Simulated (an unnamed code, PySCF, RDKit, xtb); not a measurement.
# C4H8BrNSi: which of the isomers drawn lies lowest?

Which of a sample of isomers of C4H8BrNSi is the most stable in the gas at 298.15 K, and what are its properties? The sample is small against all isomers, and the most stable one of this formula need not be in it.

Plan: many cheap relaxations first (GFN2-xTB), then density-functional screening, relaxation at PBE-D3(BJ)/def2-SVP, vibrations (at GFN2-xTB) and a final energy. The numbers are computed, not measured.

**1. Possible bonding patterns**

Isomers were taken from a list of plausible structures; this is a sample, not all of them. That gives 6 candidates.

```csv
label,SMILES,spin
c316,CC(C)(C#N)[SiH2]Br,singlet
c466,N[SiH2][C@@H]1C=C(Br)C1,singlet
c489,Br[SiH2]N1C=CCC1,singlet
c741,C=N[Si@H](Br)C1CC1,singlet
c779,C=CC[Si@H](Br)N=C,singlet
c940,C[C@H](CC#N)[SiH2]Br,singlet
```

Candidates are built by distance geometry, with a force field where one applies, in up to four conformers (letters a to d).

**2. Cheap relaxation of all starts**

All 19 starts are relaxed the same way. One of them, c489a (taken from a list of plausible isomers, embedded by distance geometry and MMFF94), in full:

start.xyz

```xyz
15
c489a
C     -1.737594     0.912033    -0.222916
C     -2.296598     1.315222    -1.336479
C     -1.403169     1.082461    -2.456845
C     -0.098540     0.539940    -1.817298
Br     1.976909     1.716207     1.263888
N     -0.436650     0.457575    -0.431727
Si     0.738941    -0.079119     0.682487
H      1.620561    -1.070227     0.008532
H      0.095811    -0.686902     1.883849
H     -2.127341     0.953322     0.832853
H     -3.296589     1.698630    -1.422418
H     -1.197371     1.995589    -2.994503
H     -1.801402     0.305036    -3.170812
H      0.734035     1.245329    -1.972129
H      0.152154    -0.452577    -2.240160
```

Started as:

```
$ xtb start.xyz --gfn 2 --opt
```

Log, shortened:

```text
* xtb version 6.7.1
[...]
          :  # basis functions                  48          :
[...]
          :  # electrons                        40          :
[...]
          :  Hamiltonian                  GFN2-xTB          :
[...]
          :  net charge                          0          :
          :  unpaired electrons                  0          :
[...]
   *** convergence criteria satisfied after 15 iterations ***
[...]
   *** GEOMETRY OPTIMIZATION CONVERGED AFTER 24 ITERATIONS ***
[...]
   *** convergence criteria satisfied after 3 iterations ***
[...]
         ::                     SUMMARY                     ::
         :::::::::::::::::::::::::::::::::::::::::::::::::::::
         :: total energy             -21.447249217620 Eh    ::
         :: gradient norm              0.000399649599 Eh/a0 ::
         :: HOMO-LUMO gap              4.144132397933 eV    ::
         ::.................................................::
         :: SCC energy               -21.704224504950 Eh    ::
         :: -> isotropic ES            0.026487340582 Eh    ::
         :: -> anisotropic ES         -0.001667516750 Eh    ::
         :: -> anisotropic XC         -0.009530439426 Eh    ::
         :: -> dispersion             -0.012757789103 Eh    ::
         :: repulsion energy           0.256975287330 Eh    ::
         :: add. restraining           0.000000000000 Eh    ::
         :: total charge              -0.000000000000 e     ::
         :::::::::::::::::::::::::::::::::::::::::::::::::::::
[...]
        20        2.0000           -0.3603018              -9.8043 (HOMO)
        21                         -0.2080077              -5.6602 (LUMO)
[...]
     #   Z          covCN         q      C6AA      α(0)
     1   6          2.947     0.019    27.595     8.616
     2   6          2.945    -0.072    29.807     8.954
     3   6          3.849    -0.053    21.497     6.595
     4   6          3.829     0.020    20.212     6.397
     5  35          0.829    -0.223   191.002    22.282
     6   7          2.683    -0.229    26.021     7.576
     7  14          3.556     0.527    98.248    19.085
     8   1          0.919    -0.084     5.036     3.510
     9   1          0.922    -0.091     5.266     3.589
    10   1          0.926     0.018     2.762     2.599
    11   1          0.926     0.032     2.564     2.504
    12   1          0.924     0.042     2.428     2.437
    13   1          0.924     0.037     2.483     2.464
    14   1          0.924     0.039     2.468     2.457
[...]
     #   Z sym  total        # sym  WBO       # sym  WBO       # sym  WBO
 ---------------------------------------------------------------------------
     1   6      3.969 --     2      1.820     6      1.131    10      0.971
     2   6      3.978 --     1      1.820     3      1.016    11      0.970
     3   6      3.997 --     2      1.016     4      1.001    13      0.969
                            12      0.968
     4   6      3.978 --     3      1.001     6      0.996    15      0.980
                            14      0.977
     5  35      1.199 --     7      1.077
     6   7      3.434 --     1      1.131     7      1.066     4      0.996
     7  14      3.935 --     5      1.077     6      1.066     9      0.876
                             8      0.871
     8   1      0.993 --     7      0.871
     9   1      0.991 --     7      0.876
    10   1      1.000 --     1      0.971
[...]
molecular dipole:
                 x           y           z       tot (Debye)
 q only:       -0.446      -0.379      -0.147
   full:       -1.778      -1.161      -0.131       5.408
molecular quadrupole (traceless):
[...]
          | TOTAL ENERGY              -21.447249217620 Eh   |
          | GRADIENT NORM               0.000399649599 Eh/α |
          | HOMO-LUMO GAP               4.144132397933 eV   |
           -------------------------------------------------
[...]
```

**3. Distinct minima at GFN2-xTB**

19 of the 19 relaxations converged. 19 distinct structures remain:

```csv
label,start,SMILES after,spin,energy (kcal/mol)
c489a,drawn,Br[SiH2]N1C=CCC1,singlet,0.0
c316a,drawn,CC(C)(C#N)[SiH2]Br,singlet,33.8
c316b,drawn,CC(C)(C#N)[SiH2]Br,singlet,35.0
c940a,drawn,C[C@H](CC#N)[SiH2]Br,singlet,35.7
c940b,drawn,C[C@H](CC#N)[SiH2]Br,singlet,35.8
c940c,drawn,C[C@H](CC#N)[SiH2]Br,singlet,36.0
c940d,drawn,C[C@H](CC#N)[SiH2]Br,singlet,36.4
c741d,drawn,C=N[Si@H](Br)C1CC1,singlet,41.4
c741b,drawn,C=N[Si@H](Br)C1CC1,singlet,41.5
c741c,drawn,C=N[Si@H](Br)C1CC1,singlet,41.6
c741a,drawn,C=N[Si@H](Br)C1CC1,singlet,41.6
c779a,drawn,C=CC[Si@H](Br)N=C,singlet,46.4
c779b,drawn,C=CC[Si@H](Br)N=C,singlet,46.7
c779c,drawn,C=CC[Si@H](Br)N=C,singlet,46.7
c779d,drawn,C=CC[Si@H](Br)N=C,singlet,47.1
c466a,drawn,N[SiH2][C@@H]1C=C(Br)C1,singlet,65.6
c466c,drawn,N[SiH2][C@@H]1C=C(Br)C1,singlet,66.1
c466b,drawn,N[SiH2][C@@H]1C=C(Br)C1,singlet,66.2
c466d,drawn,N[SiH2][C@@H]1C=C(Br)C1,singlet,67.5
```

**4. Single points on the low minima**

A choice of the minima (the low ones first, few conformers of a pattern, up to a cap) and the lowest that fell apart get a single point at r2SCAN-D4/def2-SVP on the tight-binding geometry, and one at HF/STO-3G for comparison. The lowest singlets are also tried as triplets at the same geometry (label ending in t). The first, c489a:

input.yaml

```yaml
crystal:
  periodic: [false, false, false]
  atoms:
    - {symbol: C, position_ang: [-1.772315, 0.706925, -0.245344]}
    - {symbol: C, position_ang: [-2.377395, 1.083607, -1.363218]}
    - {symbol: C, position_ang: [-1.380351, 1.179385, -2.483788]}
    - {symbol: C, position_ang: [-0.067183, 0.755696, -1.801971]}
    - {symbol: Br, position_ang: [2.533964, 1.128185, 0.600563]}
    - {symbol: "N", position_ang: [-0.408432, 0.511781, -0.401222]}
    - {symbol: Si, position_ang: [0.684667, -0.084119, 0.767963]}
    - {symbol: H, position_ang: [1.128227, -1.449732, 0.508540]}
    - {symbol: H, position_ang: [0.124442, 0.149471, 2.084650]}
    - {symbol: H, position_ang: [-2.200747, 0.551323, 0.727974]}
    - {symbol: H, position_ang: [-3.418856, 1.305572, -1.486419]}
    - {symbol: H, position_ang: [-1.323584, 2.196512, -2.877813]}
    - {symbol: H, position_ang: [-1.641863, 0.516768, -3.311771]}
    - {symbol: H, position_ang: [0.697679, 1.535464, -1.862618]}
    - {symbol: H, position_ang: [0.344903, -0.154319, -2.249206]}
basis:
  gaussian:
    orbitals: def2-SVP
scf:
  lower_state_search: off
hamiltonian:
  xc: r2scan
  dispersion: d4
```

Started as:

```
$ dft run input.yaml --threads 4 --pin off --max-ram 7830MiB --events-out events.jsonl --progress --plain --runs-dir runs
```

Log, shortened:

```text
Warning: RAYON_NUM_THREADS=4 ignored (pool sized by the plan → 4); use --threads N
Functional definition: r2SCAN
  name "r2SCAN"
[...]
1809 factors; their error is unknown
[...]
mean field -83673.90202694 eV, -3074.9591832822 hartree, gradient 8.7e-6 eV, S^2 0.000000; 0 other end points of the search recorded, 0 dependent functions left out
reference -83673.90203819 eV, -3074.9591836955 hartree; 44, 44 occupied and 116, 116 virtual orbitals, 1809 factors
Total energy: -83674.01580968 eV, -3074.9633647207 hartree
Checks for a lower state left out: stability, starts, cluster_reference, orbital_swaps, neighbouring_geometries, increment
```

It took 2.5 s on 4 threads of Arm Neoverse V1, shared host; peak memory 0.24 GiB.

Relative energies in kcal/mol, each column from its lowest structure that stays in one piece:

```csv
label,SMILES,spin,GFN2-xTB,HF/STO-3G,r2SCAN-D4/def2-SVP
c489a,Br[SiH2]N1C=CCC1,singlet,0.0,0.0,0.0
c316a,CC(C)(C#N)[SiH2]Br,singlet,33.8,0.4,5.9
c316b,CC(C)(C#N)[SiH2]Br,singlet,35.0,0.9,7.0
c940a,C[C@H](CC#N)[SiH2]Br,singlet,35.7,1.5,7.6
c489at,Br[SiH2]N1C=CCC1,triplet,–,–,85.3
c316at,CC(C)(C#N)[SiH2]Br,triplet,–,–,141.9
```

**5. Refinement at PBE-D3(BJ)/def2-SVP**

3 candidates are relaxed at PBE-D3(BJ)/def2-SVP (chosen among the lowest in one piece, one conformer a pattern). The first, c489a:

input.yaml, as its differences from that of step 4:

```diff
@@ -8,3 +8,3 @@
     - {symbol: Br, position_ang: [2.533964, 1.128185, 0.600563]}
-    - {symbol: "N", position_ang: [-0.408432, 0.511781, -0.401222]}
+    - {symbol: N, position_ang: [-0.408432, 0.511781, -0.401222]}
     - {symbol: Si, position_ang: [0.684667, -0.084119, 0.767963]}
@@ -21,6 +21,8 @@
     orbitals: def2-SVP
+hamiltonian:
+  xc: pbe
+  dispersion: d3bj
 scf:
-  lower_state_search: off
-hamiltonian:
-  xc: r2scan
-  dispersion: d4
+  lower_state_search: "off"
+relax:
+  f_tol: 0.006
```

Started as:

```
$ dft run input.yaml --threads 4 --pin off --max-ram 7830MiB --events-out events.jsonl --progress --plain --runs-dir runs
```

Log, shortened:

```text
Warning: RAYON_NUM_THREADS=4 ignored (pool sized by the plan → 4); use --threads N
[...]
Functional definition: PBE
  name "PBE"
[...]
1809 factors; their error is unknown
[...]
mean field -83656.00049929 eV, -3074.3013142751 hartree, gradient 3.0e-6 eV, S^2 0.000000; 0 other end points of the search recorded, 0 dependent functions left out
[...]
reference -83656.00053910 eV, -3074.3013157381 hartree; 44, 44 occupied and 116, 116 virtual orbitals, 1809 factors
relax step   1: F+E_penalty+E_count = -83656.44193750 eV  Δ(F+E_penalty+E_count) = +0.000e0 eV  max|allowed force component| = 1.002e0 eV/Å  Δτ_max = 0.0000 Å  (21 SCF iters, accepted)
[...]
relax step   7: F+E_penalty+E_count = -83656.67125664 eV  Δ(F+E_penalty+E_count) = +7.837e-4 eV  max|allowed force component| = 3.368e-1 eV/Å  Δτ_max = 0.1666 Å  (20 SCF iters, rejected (line search))
[...]
Atom 6 at     0.736019    -0.143370     0.733173 Å, force    -0.000706     0.001778     0.001539 eV/Å
Atom 7 at     1.582091    -1.236561     0.159790 Å, force     0.000440     0.000166     0.000598 eV/Å
Atom 8 at    -0.012686    -0.543520     1.965408 Å, force     0.000485    -0.000761    -0.000508 eV/Å
Atom 9 at    -2.078324     0.920128     0.823635 Å, force     0.000542    -0.000258    -0.000408 eV/Å
Atom 10 at    -3.314065     1.788711    -1.366709 Å, force     0.000543     0.000518    -0.000586 eV/Å
Atom 11 at    -1.311231     1.899331    -3.221853 Å, force    -0.000040    -0.001057     0.001067 eV/Å
Atom 12 at    -1.881492     0.214139    -3.126776 Å, force     0.000104     0.000816    -0.000002 eV/Å
Atom 13 at     0.627611     1.479655    -1.907138 Å, force    -0.000221    -0.000747    -0.000359 eV/Å
Atom 14 at     0.382734    -0.240536    -2.358633 Å, force    -0.000249     0.001326     0.000221 eV/Å
Dipole moment:    -0.228012    -0.167479    -0.236883 e Å
Checks for a lower state left out: stability, starts, cluster_reference, orbital_swaps, neighbouring_geometries, increment
```

It took 46 s on 4 threads of Arm Neoverse V1, shared host; peak memory 0.24 GiB.

Energy change by step (eV): 0.0000, -0.1723, -0.1923, -0.2043, -0.2205, -0.2301, -0.2293, -0.2359, -0.2412, -0.2478, -0.2495, -0.2504, -0.2513, -0.2520, -0.2534, -0.2554, -0.2573, -0.2595, -0.2606, -0.2618, -0.2624, -0.2625, -0.2625, -0.2625, -0.2626, -0.2626.

After the run. Bond lengths: C1–C2 1.352 Å, C2–C3 1.514 Å, C3–C4 1.550 Å, C1–N6 1.407 Å, C4–N6 1.486 Å, Br5–Si7 2.267 Å, N6–Si7 1.739 Å, Si7–H8 1.497 Å, Si7–H9 1.496 Å, C1–H10 1.100 Å, C2–H11 1.097 Å, C3–H12 1.110 Å, C3–H13 1.115 Å, C4–H14 1.114 Å, C4–H15 1.109 Å. Some angles: C1–C2–C3 109.2°, C2–C1–N6 113.1°, C2–C3–C4 102.5°, C3–C4–N6 104.8°, C1–N6–C4 107.0°, C1–N6–Si7 126.2°, C4–N6–Si7 123.7°, Br5–Si7–N6 113.4°, C1–C2–H11 125.4°, C3–C2–H11 125.2°.

**6. After refinement**

```csv
label,spin,r2SCAN-D4/def2-SVP (kcal/mol),"PBE-D3(BJ)/def2-SVP, relaxed (kcal/mol)",time
c489a,singlet,0.0,0.0,46 s
c316a,singlet,5.9,8.1,14 s
c940a,singlet,7.6,9.0,23 s
```

c489a: Bond lengths: C1–C2 1.352 Å, C2–C3 1.514 Å, C3–C4 1.550 Å, C1–N6 1.407 Å, C4–N6 1.486 Å, Br5–Si7 2.267 Å, N6–Si7 1.739 Å, Si7–H8 1.497 Å, Si7–H9 1.496 Å, C1–H10 1.100 Å, C2–H11 1.097 Å, C3–H12 1.110 Å, C3–H13 1.115 Å, C4–H14 1.114 Å, C4–H15 1.109 Å. Some angles: C1–C2–C3 109.2°, C2–C1–N6 113.1°, C2–C3–C4 102.5°, C3–C4–N6 104.8°, C1–N6–C4 107.0°, C1–N6–Si7 126.2°, C4–N6–Si7 123.7°, Br5–Si7–N6 113.4°, C1–C2–H11 125.4°, C3–C2–H11 125.2°.

c316a: Bond lengths: C1–C2 1.545 Å, C2–C3 1.545 Å, C2–C4 1.463 Å, C4–N6 1.174 Å, C2–Si7 1.934 Å, Br5–Si7 2.247 Å, C1–H8 1.108 Å, C1–H9 1.109 Å, C1–H10 1.108 Å, C3–H11 1.108 Å, C3–H12 1.109 Å, C3–H13 1.108 Å, Si7–H14 1.498 Å, Si7–H15 1.498 Å. Some angles: C1–C2–C3 111.6°, C1–C2–C4 110.9°, C1–C2–Si7 110.3°, C3–C2–C4 110.9°, C3–C2–Si7 110.3°, C4–C2–Si7 102.6°, C2–C4–N6 177.6°, C2–Si7–Br5 108.3°, C2–C1–H8 109.8°, C2–C1–H9 110.2°.

c940a: Bond lengths: C1–C2 1.537 Å, C2–C3 1.548 Å, C3–C4 1.464 Å, C4–N6 1.171 Å, C2–Si7 1.908 Å, Br5–Si7 2.251 Å, C1–H8 1.110 Å, C1–H9 1.109 Å, C1–H10 1.110 Å, C2–H11 1.113 Å, C3–H12 1.113 Å, C3–H13 1.111 Å, Si7–H14 1.500 Å, Si7–H15 1.501 Å. Some angles: C1–C2–C3 112.7°, C1–C2–Si7 110.0°, C3–C2–Si7 113.1°, C2–C3–C4 113.1°, C3–C4–N6 177.9°, C2–Si7–Br5 108.9°, C1–C2–H11 109.4°, C3–C2–H11 106.4°, Si7–C2–H11 104.9°, C2–C1–H8 111.0°.

**7. Harmonic analysis of the finalists**

The lowest few in one piece go on as finalists. In this search the thermal terms come from GFN2-xTB at its own nearest minimum. The first, c489a:

start.xyz

```xyz
15
c489a
C     -1.694627     0.907139    -0.206739
C     -2.306719     1.357654    -1.324533
C     -1.441359     1.044451    -2.526565
C     -0.096498     0.634019    -1.874296
Br     2.167966     1.520576     1.297689
N     -0.436264     0.330703    -0.460133
Si     0.736019    -0.143370     0.733173
H      1.582091    -1.236561     0.159790
H     -0.012686    -0.543520     1.965408
H     -2.078324     0.920128     0.823635
H     -3.314065     1.788711    -1.366709
H     -1.311231     1.899331    -3.221853
H     -1.881492     0.214139    -3.126776
H      0.627611     1.479655    -1.907138
H      0.382734    -0.240536    -2.358633
```

Started as:

```
$ xtb start.xyz --gfn 2 --ohess tight
```

Log, shortened:

```text
* xtb version 6.7.1
[...]
          :  # basis functions                  48          :
[...]
          :  # electrons                        40          :
[...]
          :  Hamiltonian                  GFN2-xTB          :
[...]
          :  net charge                          0          :
          :  unpaired electrons                  0          :
[...]
   *** convergence criteria satisfied after 15 iterations ***
[...]
   *** GEOMETRY OPTIMIZATION CONVERGED AFTER 32 ITERATIONS ***
[...]
   *** convergence criteria satisfied after 3 iterations ***
[...]
         ::                     SUMMARY                     ::
         :::::::::::::::::::::::::::::::::::::::::::::::::::::
         :: total energy             -21.447277614394 Eh    ::
         :: gradient norm              0.000180054574 Eh/a0 ::
         :: HOMO-LUMO gap              4.152626887990 eV    ::
         ::.................................................::
         :: SCC energy               -21.704040580352 Eh    ::
         :: -> isotropic ES            0.026522534412 Eh    ::
         :: -> anisotropic ES         -0.001674966444 Eh    ::
         :: -> anisotropic XC         -0.009536388791 Eh    ::
         :: -> dispersion             -0.012759603082 Eh    ::
         :: repulsion energy           0.256762965958 Eh    ::
         :: add. restraining           0.000000000000 Eh    ::
         :: total charge              -0.000000000000 e     ::
         :::::::::::::::::::::::::::::::::::::::::::::::::::::
[...]
        20        2.0000           -0.3604720              -9.8089 (HOMO)
        21                         -0.2078658              -5.6563 (LUMO)
[...]
molecular dipole:
                 x           y           z       tot (Debye)
 q only:       -0.466      -0.350      -0.128
   full:       -1.835      -1.066      -0.057       5.396
molecular quadrupole (traceless):
[...]
          | TOTAL ENERGY              -21.447277614448 Eh   |
          | TOTAL ENTHALPY            -21.326674071863 Eh   |
          | TOTAL FREE ENERGY         -21.370792736469 Eh   |
          | GRADIENT NORM               0.000180064617 Eh/α |
[...]
```

**8. Thermal terms of the finalists**

As xtb prints them, at 298.15 K, with its own treatment of low modes:

```csv
label,SMILES,spin,lowest mode (cm⁻¹),zero-point (kcal/mol),G − E (kcal/mol)
c489a,Br[SiH2]N1C=CCC1,singlet,29,69.8,48.0
c316a,CC(C)(C#N)[SiH2]Br,singlet,44,68.3,46.0
c940a,C[C@H](CC#N)[SiH2]Br,singlet,30,68.6,46.2
```

**9. The final energy**


c489a, CCSD(T)/def2-SVP:

input.yaml

```yaml
crystal:
  periodic: [false, false, false]
  atoms:
    - {symbol: C, position_ang: [-1.694627, 0.907139, -0.206739]}
    - {symbol: C, position_ang: [-2.306719, 1.357654, -1.324533]}
    - {symbol: C, position_ang: [-1.441359, 1.044451, -2.526565]}
    - {symbol: C, position_ang: [-0.096498, 0.634019, -1.874296]}
    - {symbol: Br, position_ang: [2.167966, 1.520576, 1.297689]}
    - {symbol: N, position_ang: [-0.436264, 0.330703, -0.460133]}
    - {symbol: Si, position_ang: [0.736019, -0.143370, 0.733173]}
    - {symbol: H, position_ang: [1.582091, -1.236561, 0.159790]}
    - {symbol: H, position_ang: [-0.012686, -0.543520, 1.965408]}
    - {symbol: H, position_ang: [-2.078324, 0.920128, 0.823635]}
    - {symbol: H, position_ang: [-3.314065, 1.788711, -1.366709]}
    - {symbol: H, position_ang: [-1.311231, 1.899331, -3.221853]}
    - {symbol: H, position_ang: [-1.881492, 0.214139, -3.126776]}
    - {symbol: H, position_ang: [0.627611, 1.479655, -1.907138]}
    - {symbol: H, position_ang: [0.382734, -0.240536, -2.358633]}
basis:
  gaussian: {orbitals: def2-SVP}
total_charge: 0
correlation: {method: ccsd_t, frozen_orbitals: {Si: 5, C: 1, Br: 9, H: 0, "N": 1}}
```

Started as:

```
$ dft run input.yaml --threads 4 --pin off --max-ram 7830MiB --events-out events.jsonl --progress --plain --runs-dir runs
```

Log, shortened:

```text
Warning: RAYON_NUM_THREADS=4 ignored (pool sized by the plan → 4); use --threads N
Functional definition: HF
  name "HF"
[...]
1619 factors; integrals over basis functions are off by at most 1.3e-3 eV
[...]
mean field -83577.38818346 eV, -3071.4123649538 hartree, gradient 6.5e-6 eV, S^2 0.000000; 0 other end points of the search recorded, 0 dependent functions left out; unrestricted orbitals would lower it
19 core orbitals not correlated: weight in the atoms' cores, before any rotation towards them, 1.000 or more for the frozen orbitals, at most 0.000 for the correlated occupied ones
reference -83577.38818346 eV, -3071.4123649538 hartree; 25, 25 occupied and 116, 116 virtual orbitals, 1619 factors
second order -28.06717261 eV of doubles, -0.00000000 eV of singles
cycle   1  -28.78409521 eV  change   -7.2e-1 eV  update   1.2e-1
[...]
cycle   9  -29.67907366 eV  change   -1.2e-5 eV  update   3.0e-5
perturbative correction -0.98468445 eV, -0.0361864862 hartree
Total energy: -83608.05194158 eV, -3072.5392372800 hartree
```

Wall time 57 s (4 threads of Arm Neoverse V1, shared host); peak memory 1.6 GiB.

**10. c489a at MP2/def2-TZVPP**

input.yaml, as its differences from that of step 9:

```diff
@@ -19,4 +19,6 @@
 basis:
-  gaussian: {orbitals: def2-SVP}
-total_charge: 0
-correlation: {method: ccsd_t, frozen_orbitals: {Si: 5, C: 1, Br: 9, H: 0, "N": 1}}
+  gaussian:
+    orbitals: def2-TZVPP
+correlation:
+  method: mp2
+  frozen_orbitals: {Si: 5, C: 1, Br: 9, H: 0, "N": 1}
```

Started as:

```
$ dft run input.yaml --threads 4 --pin off --max-ram 7830MiB --events-out events.jsonl --progress --plain --runs-dir runs
```

Log:

```text
Warning: RAYON_NUM_THREADS=4 ignored (pool sized by the plan → 4); use --threads N
[... 2 set-up lines as earlier in the session ...]
  exchange = exact_x
  correlation = 0
2154 factors; integrals over basis functions are off by at most 1.1e-3 eV
mean field evaluation 1: about -83590.0533 eV, gradient 4.0e1 eV
mean field evaluation 2: about -83590.4662 eV, gradient 4.0e1 eV
mean field evaluation 4: about -83595.0212 eV, gradient 5.6e0 eV
mean field evaluation 8: about -83595.1235 eV, gradient 4.6e-1 eV
mean field -83595.12418164 eV, -3072.0641508648 hartree, gradient 4.8e-6 eV, S^2 0.000000; 0 other end points of the search recorded, 0 dependent functions left out
19 core orbitals not correlated: weight in the atoms' cores, before any rotation towards them, 1.000 or more for the frozen orbitals, at most 0.000 for the correlated occupied ones
reference -83595.12418164 eV, -3072.0641508648 hartree; 25, 25 occupied and 313, 313 virtual orbitals, 2154 factors
second order -34.20179453 eV of doubles, -0.00000000 eV of singles
Total energy: -83629.32597617 eV, -3073.3210436310 hartree
```

Run time: 14 s. Hardware: 4 threads of Arm Neoverse V1, shared host; peak memory 1.4 GiB.

[end of part 1 of 2]
